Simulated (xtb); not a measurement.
# GFN2-xTB run of BGeH5SO2 (SMILES OB(O)[S][GeH3])

We compute a geometry optimisation of BGeH5SO2. 

The calculation is run with xtb 6.7.1 later snapshot.

1 further run of the same task is left out (set aside as unsound or not needed).

### 1 The molecule

The species is BGeH5SO2 (10 atoms), meant as a singlet with charge 0. As SMILES, `OB(O)[S][GeH3]`. Geometry: relaxed at PBE0-D4/def2-TZVP. This is a higher conformer, about 11 kJ/mol above the lowest found by a separate search. The run starts from this shape.

Bond lengths: O1–B2 1.355 Å, B2–O3 1.357 Å, B2–S4 1.850 Å, S4–Ge5 2.218 Å, O1–H6 0.960 Å, O3–H7 0.959 Å, Ge5–H8 1.544 Å, Ge5–H9 1.531 Å, Ge5–H10 1.535 Å. Some angles: O1–B2–O3 116.5°, O1–B2–S4 125.5°, O3–B2–S4 118.0°, B2–S4–Ge5 103.0°, B2–O1–H6 114.7°, B2–O3–H7 113.8°, S4–Ge5–H8 109.2°, S4–Ge5–H9 106.8°, S4–Ge5–H10 110.8°, H8–Ge5–H9 109.8°.

### 2 A structure relaxation at GFN2-xTB

File input.xyz:

```xyz
10
BGeH5O2S
O      0.281300    -0.155900    -1.769800
B      0.563000    -1.029400    -0.772400
O      1.338900    -2.093600    -1.100100
S     -0.045600    -0.903300     0.969900
Ge    -0.693300     1.212300     1.120500
H     -0.356900     0.523000    -1.540700
H      1.566200    -2.651000    -0.354000
H     -1.406100     1.619000    -0.187500
H     -1.676100     1.292400     2.292000
H      0.511800     2.135400     1.345100
```

On the command line:

```
xtb input.xyz --opt vtight > xtb.out
```

The program printed:

```text
* xtb version 6.7.1
[...]
          :  # basis functions                  37          :
[...]
          :  # electrons                        30          :
[...]
          :  Hamiltonian                  GFN2-xTB          :
[...]
          :  net charge                          0          :
          :  unpaired electrons                  0          :
[...]
   *** convergence criteria satisfied after 14 iterations ***
[...]
   *** GEOMETRY OPTIMIZATION CONVERGED AFTER 57 ITERATIONS ***
[...]
   *** convergence criteria satisfied after 3 iterations ***
[...]
         ::                     SUMMARY                     ::
         :::::::::::::::::::::::::::::::::::::::::::::::::::::
         :: total energy             -17.212807297176 Eh    ::
         :: gradient norm              0.000028656613 Eh/a0 ::
         :: HOMO-LUMO gap              5.542649816173 eV    ::
         ::.................................................::
         :: SCC energy               -17.309840276491 Eh    ::
         :: -> isotropic ES            0.080399032102 Eh    ::
         :: -> anisotropic ES         -0.000966716040 Eh    ::
         :: -> anisotropic XC          0.001726656251 Eh    ::
         :: -> dispersion             -0.006264097730 Eh    ::
         :: repulsion energy           0.097032979316 Eh    ::
         :: add. restraining           0.000000000000 Eh    ::
         :: total charge               0.000000000000 e     ::
         :::::::::::::::::::::::::::::::::::::::::::::::::::::
[...]
        15        2.0000           -0.3879820             -10.5575 (HOMO)
        16                         -0.1842934              -5.0149 (LUMO)
[...]
     #   Z          covCN         q      C6AA      α(0)
     1   8          1.595    -0.451    21.891     6.314
     2   5          2.473     0.499    16.654     7.219
     3   8          1.597    -0.446    21.792     6.300
     4  16          1.790    -0.359   156.762    21.074
     5  32          3.703     0.150   168.798    23.328
     6   1          0.806     0.322     0.658     1.274
     7   1          0.806     0.324     0.652     1.268
     8   1          0.936    -0.025     3.529     2.937
     9   1          0.940     0.005     2.963     2.691
    10   1          0.936    -0.020     3.428     2.895
[...]
molecular dipole:
                 x           y           z       tot (Debye)
 q only:       -0.186       0.404       0.105
   full:       -0.175       0.433       0.042       1.193
molecular quadrupole (traceless):
[...]
          | TOTAL ENERGY              -17.212807297176 Eh   |
          | GRADIENT NORM               0.000028656613 Eh/α |
          | HOMO-LUMO GAP               5.542649816173 eV   |
           -------------------------------------------------
[...]
```

Standard error:

```text
normal termination of xtb
```

It also wrote xtbopt.xyz:

```text
10
 energy: -17.212807297176 gnorm: 0.000028656613 xtb: 6.7.1
O            0.57416700359751       -0.03166107708082       -1.63373469673615
B            0.64446242269686       -1.01565014750712       -0.72890941658920
O            1.29256678222062       -2.13109245955803       -1.08328431819292
S           -0.09641354386582       -0.91137586062751        0.96782273031404
Ge          -0.81168570351597        1.15916949053897        1.06540844164399
H            0.08733653026805        0.76886858699772       -1.44118674997989
H            1.35735971860490       -2.83788411972833       -0.44273164652254
H           -1.87559807916661        1.44447503192573        0.03205061556827
H           -1.38700131763559        1.35018025776477        2.42881256171734
H            0.29800618679687        2.15387029727466        0.83875247877757
```

It took 0.42 s on 1 thread of Arm Neoverse N1, shared host.

The path in brief:

```
step  energy from the first frame kept (eV)
   0                                 0.0000
   3                                -0.0684
   6                                -0.0784
   9                                -0.0865
  12                                -0.0874
  15                                -0.0879
  18                                -0.0890
  21                                -0.0895
  24                                -0.0896
  27                                -0.0897
  30                                -0.0897
  33                                -0.0898
  36                                -0.0898
  39                                -0.0899
  42                                -0.0899
  45                                -0.0899
  48                                -0.0899
  51                                -0.0899
  54                                -0.0900
  56                                -0.0900
```

After the run. Bond lengths: O1–B2 1.339 Å, B2–O3 1.338 Å, B2–S4 1.854 Å, S4–Ge5 2.193 Å, O1–H6 0.957 Å, O3–H7 0.956 Å, Ge5–H8 1.510 Å, Ge5–H9 1.492 Å, Ge5–H10 1.507 Å. Some angles: O1–B2–O3 117.3°, O1–B2–S4 123.8°, O3–B2–S4 118.9°, B2–S4–Ge5 103.0°, B2–O1–H6 120.4°, B2–O3–H7 118.1°, S4–Ge5–H8 112.2°, S4–Ge5–H9 106.7°, S4–Ge5–H10 112.1°, H8–Ge5–H9 109.2°.

### 3 What came out

Level: GFN2-xTB.

| quantity | value |
| --- | --- |
| total energy at the end | -17.21281 Eh |
| dipole moment | 1.19 D |
| HOMO energy | -10.56 eV |
| LUMO energy | -5.01 eV |
| HOMO–LUMO gap | 5.54 eV |
| dispersion energy | -16.45 kJ/mol |
| mean polarisability (D4 model) | 75.3 bohr³ |

**Reading.** At the final geometry: Bond lengths: O1–B2 1.339 Å, B2–O3 1.338 Å, B2–S4 1.854 Å, S4–Ge5 2.193 Å, O1–H6 0.957 Å, O3–H7 0.956 Å, Ge5–H8 1.510 Å, Ge5–H9 1.492 Å, Ge5–H10 1.507 Å. Some angles: O1–B2–O3 117.3°, O1–B2–S4 123.8°, O3–B2–S4 118.9°, B2–S4–Ge5 103.0°, B2–O1–H6 120.4°, B2–O3–H7 118.1°, S4–Ge5–H8 112.2°, S4–Ge5–H9 106.7°, S4–Ge5–H10 112.1°, H8–Ge5–H9 109.2°. The optimisation took 57 steps and changed the energy by -0.090 eV. Mulliken charges run from -0.45 on O1 to +0.50 on B2.
